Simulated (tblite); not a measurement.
# A workflow on [C5H7MoNS4]− ([Mo(NMe)(edt)2]-), part 2 of 2

tblite 0.8.0. Earlier steps stand in the parts before.

### 4 A structure relaxation at GFN2-xTB (GBe ε = 2.0, born kernel still) (run 5)

Contents of run.py:

```python
import json
import numpy as np
from ase import Atom, Atoms
from tblite.ase import TBLite
from ase.units import Debye
from ase.optimize import BFGS

atoms = Atoms([
    Atom("Mo", (-0.074550, -0.076600, -0.304550)),
    Atom("N", (0.086380, 0.084050, 1.415720)),
    Atom("C", (0.200100, 0.196380, 2.803170)),
    Atom("H", (-0.418890, -0.558210, 3.311250)),
    Atom("H", (1.244160, 0.053430, 3.118740)),
    Atom("H", (-0.127640, 1.191630, 3.137840)),
    Atom("S", (2.222090, -0.068230, -1.047290)),
    Atom("C", (2.576450, 1.628320, -0.888830)),
    Atom("C", (1.633070, 2.574100, -0.882390)),
    Atom("S", (-0.065280, 2.225090, -1.034250)),
    Atom("H", (3.631410, 1.863660, -0.852610)),
    Atom("H", (1.871800, 3.628150, -0.842260)),
    Atom("S", (-2.401560, -0.122430, -0.945510)),
    Atom("C", (-2.725610, -1.775480, -1.377370)),
    Atom("C", (-1.783960, -2.720660, -1.376450)),
    Atom("S", (-0.129700, -2.401970, -0.945790)),
    Atom("H", (-3.753910, -1.973140, -1.644450)),
    Atom("H", (-1.984360, -3.748080, -1.644960)),
])
start = atoms.get_positions()

atoms.calc = TBLite(
    method="GFN2-xTB",
    charge=-1,
    multiplicity=2,
    solvation=("gbe", 2.0, "still"),
    verbosity=0,
)
opt = BFGS(atoms, trajectory="opt.traj", logfile="-")
done = opt.run(fmax=0.02, steps=400)
print("converged:", done, "after", opt.nsteps, "steps")
print(f"Energy: {atoms.get_potential_energy():.6f} eV")
print(f"Dipole: {np.linalg.norm(atoms.get_dipole_moment()) / Debye:.4f} D")
print("Charges:", np.round(atoms.get_charges(), 4))
print("Final positions (angstrom):")
for a in atoms:
    print(f"{a.symbol:<2} {a.x:12.6f} {a.y:12.6f} {a.z:12.6f}")
print(f"largest displacement {np.linalg.norm(atoms.positions - start, axis=1).max():.4f} angstrom")
json.dump(dict(energy=atoms.get_potential_energy(), forces=atoms.get_forces().tolist(), dipole=atoms.get_dipole_moment().tolist(), charges=atoms.get_charges().tolist(),
               symbols=atoms.get_chemical_symbols(), start=start.tolist(), final=atoms.positions.tolist(), success=bool(done)), open("results.json", "w"))
```

Command:

```bash
$ python run.py
```

The program printed:

```text
Step     Time          Energy          fmax
BFGS:    0 hh:mm:ss     -888.239976        0.066058
BFGS:    1 hh:mm:ss     -888.240267        0.052763
BFGS:    2 hh:mm:ss     -888.240407        0.032532
BFGS:    3 hh:mm:ss     -888.240472        0.018988
converged: True after 3 steps
Energy: -888.240472 eV
Dipole: 4.7628 D
Charges: [ 0.4568 -0.3356  0.0165  0.0428  0.0437  0.0441 -0.3512  0.0104  0.0106
 -0.351   0.0338  0.0339 -0.3675  0.0096  0.0096 -0.3678  0.0307  0.0307]
Final positions (angstrom):
Mo    -0.074824    -0.075787    -0.301489
N      0.086187     0.083017     1.418092
C      0.200184     0.196623     2.805296
H     -0.418717    -0.557989     3.309723
H      1.243717     0.053388     3.117047
H     -0.127577     1.191329     3.136390
S      2.222666    -0.068819    -1.047853
C      2.576937     1.629444    -0.888755
C      1.634193     2.574574    -0.882836
S     -0.065613     2.225869    -1.035086
H      3.630816     1.863003    -0.852712
H      1.871022     3.627549    -0.842243
S     -2.402264    -0.122170    -0.945996
C     -2.725880    -1.776389    -1.377097
C     -1.784714    -2.720866    -1.376758
S     -0.129170    -2.403013    -0.946269
H     -3.753185    -1.972374    -1.644554
H     -1.983778    -3.747381    -1.644892
largest displacement 0.0032 angstrom
```

It took 0.58 s on 1 thread of Intel Xeon Platinum 8488C (Sapphire Rapids), shared host.

The path in brief:

```
step  energy from the first frame kept (eV)  largest force (eV/Å)
   0                                 0.0000                0.0661
   1                                -0.0003                0.0528
   2                                -0.0004                0.0325
   3                                -0.0005                0.0190
```

After the run. Some bond lengths: Mo1–N2 1.734 Å, N2–C3 1.397 Å, Mo1–S7 2.416 Å, S7–C8 1.742 Å, C8–C9 1.335 Å, Mo1–S10 2.416 Å, C9–S10 1.742 Å, Mo1–S13 2.415 Å, S13–C14 1.740 Å, C14–C15 1.333 Å, Mo1–S16 2.416 Å, C15–S16 1.740 Å, C3–H4 1.099 Å, C3–H5 1.098 Å, C3–H6 1.098 Å, C8–H11 1.080 Å. Some angles: Mo1–N2–C3 179.1°, N2–Mo1–S7 102.6°, N2–Mo1–S10 102.3°, N2–Mo1–S13 110.8°, N2–Mo1–S16 110.8°, S7–Mo1–S10 84.2°, S7–Mo1–S13 146.5°, S7–Mo1–S16 86.7°, S10–Mo1–S13 86.6°, S10–Mo1–S16 146.8°.

### 5 A geometry optimisation at GFN2-xTB (GBe ε = 2.0, born kernel still) (run 6)

Contents of job.py:

```python
# GFN2-xTB geometry optimisation with ASE
import json
import numpy as np
from ase import Atoms
from tblite.ase import TBLite
from ase.units import Debye
from ase.optimize import BFGS

system = Atoms(
    symbols=["Mo", "N", "C", "H", "H", "H", "S", "C", "C", "S", "H", "H", "S", "C", "C", "S", "H", "H"],
    positions=[
        [-0.074550, -0.076600, -0.304550],
        [0.086380, 0.084050, 1.415720],
        [0.200100, 0.196380, 2.803170],
        [-0.418890, -0.558210, 3.311250],
        [1.244160, 0.053430, 3.118740],
        [-0.127640, 1.191630, 3.137840],
        [2.222090, -0.068230, -1.047290],
        [2.576450, 1.628320, -0.888830],
        [1.633070, 2.574100, -0.882390],
        [-0.065280, 2.225090, -1.034250],
        [3.631410, 1.863660, -0.852610],
        [1.871800, 3.628150, -0.842260],
        [-2.401560, -0.122430, -0.945510],
        [-2.725610, -1.775480, -1.377370],
        [-1.783960, -2.720660, -1.376450],
        [-0.129700, -2.401970, -0.945790],
        [-3.753910, -1.973140, -1.644450],
        [-1.984360, -3.748080, -1.644960],
    ],
)
start = system.get_positions()

system.calc = TBLite(
    method="GFN2-xTB",
    charge=-1,
    multiplicity=2,
    solvation=("gbe", 2.0, "still"),
    verbosity=0,
)
opt = BFGS(system, trajectory="opt.traj", logfile="-")
done = opt.run(fmax=0.005, steps=400)
print("converged:", done, "after", opt.nsteps, "steps")
print(f"Energy: {system.get_potential_energy():.6f} eV")
print(f"Dipole: {np.linalg.norm(system.get_dipole_moment()) / Debye:.4f} D")
print("Charges:", np.round(system.get_charges(), 4))
print("Final positions (angstrom):")
for a in system:
    print(f"{a.symbol:<2} {a.x:12.6f} {a.y:12.6f} {a.z:12.6f}")
print(f"largest displacement {np.linalg.norm(system.positions - start, axis=1).max():.4f} angstrom")
json.dump(dict(energy=system.get_potential_energy(), forces=system.get_forces().tolist(), dipole=system.get_dipole_moment().tolist(), charges=system.get_charges().tolist(),
               symbols=system.get_chemical_symbols(), start=start.tolist(), final=system.positions.tolist(), success=bool(done)), open("results.json", "w"))
```

Command:

```bash
$ python job.py
```

The program printed:

```text
Step     Time          Energy          fmax
BFGS:    0 hh:mm:ss     -888.239976        0.066058
BFGS:    1 hh:mm:ss     -888.240267        0.052763
BFGS:    2 hh:mm:ss     -888.240407        0.032532
BFGS:    3 hh:mm:ss     -888.240472        0.018988
BFGS:    4 hh:mm:ss     -888.240512        0.015753
BFGS:    5 hh:mm:ss     -888.240527        0.011529
BFGS:    6 hh:mm:ss     -888.240537        0.010008
BFGS:    7 hh:mm:ss     -888.240547        0.011719
BFGS:    8 hh:mm:ss     -888.240559        0.013366
BFGS:    9 hh:mm:ss     -888.240577        0.012464
BFGS:   10 hh:mm:ss     -888.240595        0.008984
BFGS:   11 hh:mm:ss     -888.240604        0.006489
BFGS:   12 hh:mm:ss     -888.240609        0.005770
BFGS:   13 hh:mm:ss     -888.240615        0.006187
BFGS:   14 hh:mm:ss     -888.240624        0.008771
BFGS:   15 hh:mm:ss     -888.240634        0.007653
BFGS:   16 hh:mm:ss     -888.240642        0.006756
BFGS:   17 hh:mm:ss     -888.240648        0.006011
BFGS:   18 hh:mm:ss     -888.240654        0.006073
BFGS:   19 hh:mm:ss     -888.240665        0.009136
BFGS:   20 hh:mm:ss     -888.240681        0.012203
BFGS:   21 hh:mm:ss     -888.240698        0.012991
BFGS:   22 hh:mm:ss     -888.240716        0.011668
BFGS:   23 hh:mm:ss     -888.240737        0.011963
BFGS:   24 hh:mm:ss     -888.240763        0.012713
BFGS:   25 hh:mm:ss     -888.240790        0.013633
BFGS:   26 hh:mm:ss     -888.240816        0.017289
BFGS:   27 hh:mm:ss     -888.240837        0.016944
BFGS:   28 hh:mm:ss     -888.240858        0.012776
BFGS:   29 hh:mm:ss     -888.240874        0.008609
BFGS:   30 hh:mm:ss     -888.240883        0.006628
BFGS:   31 hh:mm:ss     -888.240888        0.007225
BFGS:   32 hh:mm:ss     -888.240893        0.007025
BFGS:   33 hh:mm:ss     -888.240900        0.006298
BFGS:   34 hh:mm:ss     -888.240905        0.005333
BFGS:   35 hh:mm:ss     -888.240908        0.003655
converged: True after 35 steps
Energy: -888.240908 eV
Dipole: 4.6680 D
Charges: [ 0.4566 -0.3361  0.0165  0.0425  0.0439  0.044  -0.3513  0.0104  0.0103
 -0.3512  0.0337  0.0337 -0.3669  0.0096  0.0096 -0.3668  0.0307  0.0307]
Final positions (angstrom):
Mo    -0.079764    -0.078127    -0.281797
N      0.077635     0.076778     1.438826
C      0.202334     0.196029     2.824772
H     -0.415270    -0.554096     3.338374
H      1.248776     0.050842     3.127398
H     -0.119211     1.194220     3.152873
S      2.217179    -0.073138    -1.027778
C      2.573162     1.626766    -0.897469
C      1.629924     2.571604    -0.898928
S     -0.070410     2.217899    -1.030135
H      3.627806     1.859625    -0.874864
H      1.864437     3.625910    -0.877000
S     -2.405507    -0.121909    -0.934890
C     -2.721445    -1.770947    -1.389100
C     -1.779505    -2.715204    -1.389865
S     -0.129461    -2.403770    -0.936098
H     -3.745493    -1.963737    -1.671837
H     -1.975187    -3.738738    -1.672472
largest displacement 0.0356 angstrom
```

It took 1.1 s on 1 thread of Intel Xeon Platinum 8488C (Sapphire Rapids), shared host.

The path in brief:

```
step  energy from the first frame kept (eV)  largest force (eV/Å)
   0                                 0.0000                0.0661
   2                                -0.0004                0.0325
   4                                -0.0005                0.0158
   6                                -0.0006                0.0100
   8                                -0.0006                0.0134
  10                                -0.0006                0.0090
  12                                -0.0006                0.0058
  14                                -0.0006                0.0088
  16                                -0.0007                0.0068
  18                                -0.0007                0.0061
  20                                -0.0007                0.0122
  22                                -0.0007                0.0117
  24                                -0.0008                0.0127
  26                                -0.0008                0.0173
  28                                -0.0009                0.0128
  30                                -0.0009                0.0066
  32                                -0.0009                0.0070
  34                                -0.0009                0.0053
  35                                -0.0009                0.0037
```

After the run. Some bond lengths: Mo1–N2 1.735 Å, N2–C3 1.397 Å, Mo1–S7 2.415 Å, S7–C8 1.742 Å, C8–C9 1.335 Å, Mo1–S10 2.415 Å, C9–S10 1.742 Å, Mo1–S13 2.416 Å, S13–C14 1.739 Å, C14–C15 1.334 Å, Mo1–S16 2.416 Å, C15–S16 1.739 Å, C3–H4 1.099 Å, C3–H5 1.099 Å, C3–H6 1.099 Å, C8–H11 1.080 Å. Some angles: Mo1–N2–C3 179.8°, N2–Mo1–S7 102.7°, N2–Mo1–S10 102.8°, N2–Mo1–S13 110.9°, N2–Mo1–S16 110.9°, S7–Mo1–S10 84.2°, S7–Mo1–S13 146.3°, S7–Mo1–S16 86.4°, S10–Mo1–S13 86.4°, S10–Mo1–S16 146.2°.

### 6 The series

```
run                                                                     level  electronic temperature   fmax  energy (Eh)  wall time
  1    GFN2-xTB (GBe ε = 2.0, born kernel still, electronic temperature 50 K)                      50      –   -32.642217     0.14 s
  2                                 GFN2-xTB (GBe ε = 2.0, born kernel still)                     300      –   -32.642217     0.14 s
  3  GFN2-xTB (GBe ε = 2.0, born kernel still, electronic temperature 1000 K)                    1000      –   -32.642345     0.14 s
  4                                 GFN2-xTB (GBe ε = 2.0, born kernel still)                       –   0.05   -32.642233      0.6 s
  5                                 GFN2-xTB (GBe ε = 2.0, born kernel still)                       –   0.02   -32.642235     0.58 s
  6                                 GFN2-xTB (GBe ε = 2.0, born kernel still)                       –  0.005   -32.642251      1.1 s
```

### 7 Results

This closing draws on all 2 parts.

```
                                quantity         value
run 6, GFN2-xTB: total energy at the end  -32.64225 Eh
```

Over the runs the total energy spans 0.003 eV. All runs together took 2.8 s, the longest 1.1 s.
